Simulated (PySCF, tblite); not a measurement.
# C4H13Ge2NO: geometry, infrared bands and NMR shifts

Aim: predict the infrared bands and NMR shifts of C4H13Ge2NO (`C[CH2][Ge@@H]([CH2][GeH3])[NH]C=O`).

The runs use tblite 0.8.0 and PySCF 2.14.0, with density-fitted response routines of our own; the level of theory stands in each step. All values are computed, except where a source is named. Atoms are numbered from 0 throughout.

### Step 1. The starting structure

21 atoms, charge 0, multiplicity 1; geometry from: force field or distance geometry start.

Bonds of the start (Å): C0–C1 1.53, C1–Ge2 1.95, Ge2–C3 1.93, C3–Ge4 1.94, Ge2–N5 1.87, N5–C6 1.43, C6–O7 1.27, C0–H8 1.11, C0–H9 1.11, C0–H10 1.10, C1–H11 1.11, C1–H12 1.10, Ge2–H13 1.55, C3–H14 1.12, C3–H15 1.13, Ge4–H16 1.55, Ge4–H17 1.55, Ge4–H18 1.55, N5–H19 1.04, C6–H20 1.08.

### Step 2. Relaxing the molecule with GFN2-xTB

What the job is given:

```
{"job": {"kind": "relax", "xc": "GFN2-xTB", "basis": "xTB"}, "charge": 0, "multiplicity": 1}
C     -1.274600    -2.448300     0.034900
C     -0.941800    -1.311700    -0.933000
Ge    -0.786500     0.376400     0.033400
C      0.535400     0.269100     1.436600
Ge     2.275600    -0.142200     0.684400
N     -0.314800     1.721500    -1.178600
C     -0.170500     3.089200    -0.780200
O     -0.384100     3.440800     0.417500
H     -2.234500    -2.230300     0.557800
H     -1.397700    -3.394600    -0.527000
H     -0.477900    -2.575200     0.784500
H      0.025200    -1.536800    -1.423500
H     -1.734400    -1.225800    -1.685700
H     -2.166600     0.724400     0.652500
H      0.584900     1.238600     1.985200
H      0.249100    -0.537400     2.170800
H      3.343700    -0.151400     1.805000
H      2.637300     0.938700    -0.369400
H      2.231300    -1.527500    -0.000700
H     -0.128800     1.462800    -2.164900
H      0.120700     3.836500    -1.499900
```

Launch:

```console
$ OMP_NUM_THREADS=1 python probes_run.py task.json out
```

The driver reads the jobs from task.json and runs them one after another.

What it wrote:

```text
step      E/eV     max force
  0    -707.55270    4.132
  1    -707.83594    4.079
  2    -707.96136    1.013
  3    -708.01045    0.740
  4    -708.05710    0.576
  5    -708.07293    0.462
  6    -708.09182    0.256
  7    -708.10068    0.361
  8    -708.11360    0.380
  9    -708.12223    0.270
 10    -708.12804    0.224
 11    -708.13151    0.185
 12    -708.13604    0.207
 13    -708.14198    0.238
 14    -708.14842    0.220
 15    -708.15355    0.182
 16    -708.15696    0.136
 17    -708.15911    0.108
 18    -708.16079    0.121
 19    -708.16240    0.100
 20    -708.16369    0.086
 21    -708.16463    0.070
 22    -708.16537    0.095
 23    -708.16606    0.085
 24    -708.16667    0.050
 25    -708.16715    0.044
 26    -708.16752    0.054
 27    -708.16782    0.060
 28    -708.16809    0.041
 29    -708.16832    0.031
 30    -708.16854    0.042
 31    -708.16879    0.060
 32    -708.16912    0.068
 33    -708.16948    0.053
 34    -708.16981    0.037
 35    -708.17011    0.038
 36    -708.17043    0.048
 37    -708.17080    0.053
 38    -708.17116    0.041
 39    -708.17144    0.036
 40    -708.17169    0.036
 41    -708.17198    0.056
 42    -708.17230    0.058
 43    -708.17257    0.039
 44    -708.17273    0.028
 45    -708.17284    0.023
 46    -708.17293    0.025
 47    -708.17303    0.025
 48    -708.17310    0.021
 49    -708.17317    0.020
 50    -708.17323    0.023
 51    -708.17330    0.025
 52    -708.17337    0.023
 53    -708.17344    0.019
 54    -708.17351    0.024
 55    -708.17360    0.023
 56    -708.17369    0.029
 57    -708.17376    0.027
 58    -708.17382    0.016
 59    -708.17386    0.016
 60    -708.17390    0.015
 61    -708.17395    0.023
 62    -708.17399    0.022
 63    -708.17402    0.014
 64    -708.17404    0.009
```

Along the way: (not every step is listed)

| step | energy from step 0 (eV) | largest force (eV/Å) |
| --- | --- | --- |
| 0 | 0.0000 | 4.1324 |
| 1 | -0.2832 | 4.0792 |
| 2 | -0.4087 | 1.0134 |
| 3 | -0.4578 | 0.7405 |
| 4 | -0.5044 | 0.5756 |
| 5 | -0.5202 | 0.4620 |
| 6 | -0.5391 | 0.2561 |
| 7 | -0.5480 | 0.3606 |
| 8 | -0.5609 | 0.3796 |
| 13 | -0.5893 | 0.2378 |
| 18 | -0.6081 | 0.1207 |
| 23 | -0.6134 | 0.0852 |
| 28 | -0.6154 | 0.0408 |
| 33 | -0.6168 | 0.0528 |
| 38 | -0.6185 | 0.0412 |
| 43 | -0.6199 | 0.0390 |
| 48 | -0.6204 | 0.0213 |
| 53 | -0.6207 | 0.0189 |
| 58 | -0.6211 | 0.0161 |
| 59 | -0.6212 | 0.0158 |
| 60 | -0.6212 | 0.0153 |
| 61 | -0.6213 | 0.0228 |
| 62 | -0.6213 | 0.0222 |
| 63 | -0.6213 | 0.0142 |
| 64 | -0.6213 | 0.0095 |

Distances of close pairs at the start and the end, largest changes first:

| bond | before (Å) | after (Å) | change (Å) |
| --- | --- | --- | --- |
| N5–C6 | 1.432 | 1.334 | -0.097 |
| Ge4–H17 | 1.552 | 1.494 | -0.058 |
| C6–O7 | 1.266 | 1.211 | -0.056 |
| Ge2–C3 | 1.931 | 1.982 | +0.051 |
| Ge4–H16 | 1.548 | 1.499 | -0.049 |
| Ge4–H18 | 1.546 | 1.498 | -0.048 |
| C1–Ge2 | 1.951 | 1.991 | +0.039 |
| C3–H15 | 1.128 | 1.090 | -0.038 |

The end geometry stands in the next job.

### Step 3. Harmonic vibrations with GFN2-xTB

What the job is given:

```
{"job": {"kind": "ir", "xc": "GFN2-xTB", "basis": "xTB"}, "charge": 0, "multiplicity": 1}
C     -1.282644    -2.467277    -0.042665
C     -1.009496    -1.262012    -0.930758
Ge    -0.833869     0.428453     0.105952
C      0.584946     0.361570     1.487590
Ge     2.326934    -0.131084     0.741120
N     -0.346353     1.665212    -1.217024
C     -0.227674     2.912111    -0.756727
O     -0.448673     3.173773     0.404673
H     -2.196647    -2.320090     0.529304
H     -1.391975    -3.372347    -0.637477
H     -0.463680    -2.617721     0.658892
H     -0.089052    -1.428855    -1.494620
H     -1.817359    -1.154630    -1.657109
H     -2.160058     0.913541     0.653254
H      0.651054     1.340185     1.957609
H      0.296141    -0.355521     2.255306
H      3.375186    -0.145378     1.812318
H      2.778418     0.821920    -0.317582
H      2.307939    -1.495011     0.121183
H     -0.144250     1.471620    -2.184968
H      0.082191     3.678485    -1.488743
```

What it wrote:

```text
mode    cm-1     km/mol
  1      13.0      0.84
  2      37.7      0.53
  3      78.1      0.46
  4      82.0      4.10
  5      94.0      5.83
  6     117.5      1.00
  7     154.5      0.72
  8     155.6     21.57
  9     161.2      1.42
 10     232.3      3.12
 11     261.4      5.12
 12     282.4     62.07
 13     440.3     26.27
 14     450.9     16.71
 15     471.2     14.80
 16     523.5     60.93
 17     545.7     19.88
 18     560.0     32.93
 19     611.8     50.23
 20     639.6    255.45
 21     670.5     79.17
 22     690.3    231.34
 23     735.8    128.65
 24     747.3      5.02
 25     787.6    347.86
 26     859.7     89.42
 27     866.4    111.16
 28     934.7      6.59
 29     961.8     10.83
 30     979.5      1.73
 31    1006.6      8.19
 32    1071.4     14.95
 33    1074.8     53.32
 34    1126.3      0.84
 35    1231.1      4.28
 36    1253.3      2.88
 37    1310.9    132.82
 38    1367.0    170.29
 39    1402.9      1.81
 40    1414.0      2.19
 41    1455.5      1.27
 42    1500.4      1.57
 43    1504.6      3.45
 44    1719.3    417.32
 45    1899.6    435.87
 46    1968.2    200.96
 47    2046.5    484.56
 48    2067.0    426.78
 49    2786.0    187.96
 50    2945.1     47.67
 51    2957.7     17.32
 52    2962.1     35.42
 53    2989.1      6.25
 54    3010.7     53.67
 55    3016.7     44.35
 56    3023.9     26.49
 57    3443.3      0.91
```

The strongest bands and the atoms that carry them (share of the mass-weighted mode):

| cm⁻¹ | km/mol | atoms |
| --- | --- | --- |
| 640 | 255.4 | C3 38 %, H13 25 % |
| 690 | 231.3 | C3 27 %, H14 24 %, H15 20 % |
| 788 | 347.9 | H16 31 %, H18 30 %, H17 30 % |
| 1719 | 417.3 | C6 63 %, O7 34 % |
| 1900 | 435.9 | H13 98 % |
| 1968 | 201.0 | H16 41 %, H18 38 %, H17 20 % |
| 2046 | 484.6 | H18 51 %, H16 47 % |
| 2067 | 426.8 | H17 79 %, H16 10 % |

### Step 4. NMR shieldings: PBE0/pcSseg-1

Same as in step 3 but for these lines:

```diff
@@ -1,2 +1,2 @@
-{"job": {"kind": "ir", "xc": "GFN2-xTB", "basis": "xTB"}, "charge": 0, "multiplicity": 1}
+{"job": {"kind": "nmr", "xc": "PBE0", "basis": "pcSseg-1"}, "charge": 0, "multiplicity": 1}
 C     -1.282644    -2.467277    -0.042665
```

Method: GIAO PBE0/pcSseg-1 NMR shielding, non-relativistic, gas phase.

What it wrote:

```text
coarse grid: 77992 points
cycle   1  E = -4442.6894421150  dE = -5.180e-01  |g| = 1.472e+00  |ddm| = 4.210e+00
cycle   2  E = -4442.1375760754  dE =  5.519e-01  |g| = 2.159e+00  |ddm| = 2.451e+00
cycle   3  E = -4442.8569933953  dE = -7.194e-01  |g| = 6.154e-01  |ddm| = 2.054e+00
cycle   4  E = -4442.9247376947  dE = -6.774e-02  |g| = 1.160e-01  |ddm| = 4.364e-01
cycle   5  E = -4442.9264574715  dE = -1.720e-03  |g| = 4.629e-02  |ddm| = 9.094e-02
cycle   6  E = -4442.9268670019  dE = -4.095e-04  |g| = 1.112e-02  |ddm| = 3.466e-02
cycle   7  E = -4442.9268889306  dE = -2.193e-05  |g| = 2.095e-03  |ddm| = 9.680e-03
cycle   8  E = -4442.9268898785  dE = -9.479e-07  |g| = 7.254e-04  |ddm| = 2.362e-03
final grid: 162944 points
cycle   9  E = -4442.9268103714  dE =  6.893e-08  |g| = 1.163e-03  |ddm| = 2.952e-03
cycle  10  E = -4442.9268096941  dE =  6.773e-07  |g| = 2.165e-03  |ddm| = 2.432e-03
cycle  11  E = -4442.9268106498  dE = -9.557e-07  |g| = 2.682e-04  |ddm| = 1.589e-03
cycle  12  E = -4442.9268106639  dE = -1.413e-08  |g| = 1.985e-05  |ddm| = 2.073e-04
cycle  13  E = -4442.9268106640  dE = -6.457e-11  |g| = 8.867e-06  |ddm| = 1.867e-05
converged SCF energy = -4442.9268106640

GIAO shielding tensors (ppm)
atom      isotropic    diamagn.    paramagn.     s11        s22        s33       span
  0 C      177.045     247.130     -70.086    170.789    172.176    188.170     17.382
  1 C      176.931     252.635     -75.704    167.104    176.608    187.080     19.975
  2 Ge    1361.073    2757.961   -1396.887   1280.925   1357.184   1445.111    164.186
  3 C      195.976     257.304     -61.328    189.006    196.032    202.889     13.884
  4 Ge    1578.599    2756.716   -1178.117   1519.647   1524.469   1691.682    172.035
  5 N      135.344     333.694    -198.350     26.610    147.343    232.080    205.471
  6 C       18.769     245.286    -226.517    -66.797     25.442     97.662    164.459
  7 O     -103.344     405.612    -508.956   -378.123   -212.036    280.125    658.248
  8 H       30.725      29.926       0.799     25.770     28.821     37.583     11.813
  9 H       30.282      27.957       2.325     24.946     26.984     38.916     13.970
 10 H       30.677      31.545      -0.868     24.701     31.776     35.553     10.852
 11 H       30.593      34.364      -3.771     26.393     29.679     35.707      9.314
 12 H       30.723      32.031      -1.308     24.714     29.355     38.099     13.385
 13 H       26.161      30.803      -4.642     19.713     20.707     38.063     18.350
 14 H       30.341      32.183      -1.842     23.694     28.090     39.239     15.545
 15 H       31.590      32.864      -1.274     26.014     28.685     40.072     14.058
 16 H       28.082      29.120      -1.038     20.976     22.084     41.187     20.211
 17 H       28.278      30.977      -2.699     20.675     24.865     39.294     18.619
 18 H       28.282      30.946      -2.665     20.664     25.031     39.150     18.487
 19 H       27.431      35.961      -8.530     22.669     27.198     32.427      9.758
 20 H       23.262      25.580      -2.318     19.541     21.658     28.588      9.047
```

It took 2.2 min on 1 thread of Arm Neoverse N1, shared host; peak memory 1.1 GiB.

Shifts follow as δ = σ(reference) − σ, with reference shieldings (ppm) from runs at the same level and on the same kind of geometry: 1H TMS 31.72, 13C TMS 186.9, 15N NH3 267.7, 17O H2O 336.1, 73Ge GeMe4 1331. The references are single molecules in the gas phase, so shifts against H2O, NH3, PH3, H3PO4 or CFCl3 are not on the usual liquid scales and can be off by tens of ppm. Atoms listed in one row are averaged.

| atoms | environment | σ (ppm) | δ (ppm) |
| --- | --- | --- | --- |
| C6 | amide carbonyl carbon | 18.8 | 168.2 |
| C1 | sp3 CH2 bonded to Ge | 176.9 | 10.0 |
| C0 | methyl carbon | 177.0 | 9.9 |
| C3 | sp3 CH2 bonded to 2 Ge | 196.0 | -9.1 |
| H20 | hydrogen on an amide carbonyl carbon | 23.26 | 8.45 |
| H13 | hydrogen on a germanium bonded to 2 C, N | 26.16 | 5.56 |
| H19 | hydrogen on an amide-type nitrogen | 27.43 | 4.29 |
| H16, H17, H18 | hydrogen on a germanium bonded to C | 28.21 | 3.50 |
| H14 | hydrogen on an sp3 CH2 bonded to 2 Ge | 30.34 | 1.38 |
| H8, H9, H10 | hydrogen on a methyl carbon | 30.56 | 1.16 |
| H11 | hydrogen on an sp3 CH2 bonded to Ge | 30.59 | 1.12 |
| H12 | hydrogen on an sp3 CH2 bonded to Ge | 30.72 | 0.99 |
| H15 | hydrogen on an sp3 CH2 bonded to 2 Ge | 31.59 | 0.13 |
| Ge2 | germanium bonded to 2 C, N, H | 1361 | -30 |
| Ge4 | germanium bonded to C, 3 H | 1579 | -248 |
| N5 | amide-type nitrogen | 135.3 | 132.4 |
| O7 | amide-type carbonyl oxygen | -103.3 | 439.4 |

Charges from the same density, by scheme (e):

| atoms | Mulliken | IAO | Hirshfeld | ESP fit |
| --- | --- | --- | --- | --- |
| C0 | -0.27 | -0.41 | -0.12 | -0.28 |
| C1 | -0.53 | -0.50 | -0.15 | 0.00 |
| Ge2 | 0.82 | 0.88 | 0.42 | 0.47 |
| C3 | -0.75 | -0.75 | -0.23 | -0.46 |
| Ge4 | 0.24 | 0.48 | 0.29 | 0.37 |
| N5 | -0.70 | -0.57 | -0.20 | -0.68 |
| C6 | 0.42 | 0.31 | 0.13 | 0.57 |
| O7 | -0.46 | -0.50 | -0.27 | -0.54 |

Mayer bond orders: C0–C1 1.04, C1–Ge2 0.97, Ge2–C3 0.94, C3–Ge4 0.94, Ge2–N5 0.66, N5–C6 1.21, C6–O7 1.82.

### Step 5. Summary of results

| quantity | value |
| --- | --- |
| strongest single infrared mode (GFN2-xTB) | 2046 cm⁻¹, 485 km/mol |
| zero-point energy (GFN2-xTB) | 96.8 kcal/mol |
| 13C shifts against TMS (PBE0/pcSseg-1) | 168.2, 10.0, 9.9, -9.1 ppm |
| 1H shifts against TMS (PBE0/pcSseg-1, means over atoms taken as alike) | 8.45, 5.56, 4.29, 3.50, 1.38, 1.16, 1.12, 0.99, 0.13 ppm |
| 73Ge shifts against GeMe4 (PBE0/pcSseg-1) | -30, -248 ppm |
| 15N shifts against NH3 (PBE0/pcSseg-1) | 132.4 ppm |
| 17O shifts against H2O (PBE0/pcSseg-1) | 439.4 ppm |

What this shows: The optimisation took 64 steps and gained 0.621 eV; among the close pairs (by a distance rule), N5–C6 changed most, from 1.432 to 1.334 Å. No mode is imaginary among the 57: a minimum at this level. The strongest single mode, at 2046 cm⁻¹, moves mainly H18 and H16. GFN2-xTB is a fitted tight-binding method: band positions and strengths are rough. Its intensities can rank the bands wrongly. At PBE0/pcSseg-1: The largest span, 658 ppm, is at O7, where the paramagnetic term is -509 ppm. Spin-orbit coupling is left out, which matters for shieldings and couplings at and beside the heavy atoms.
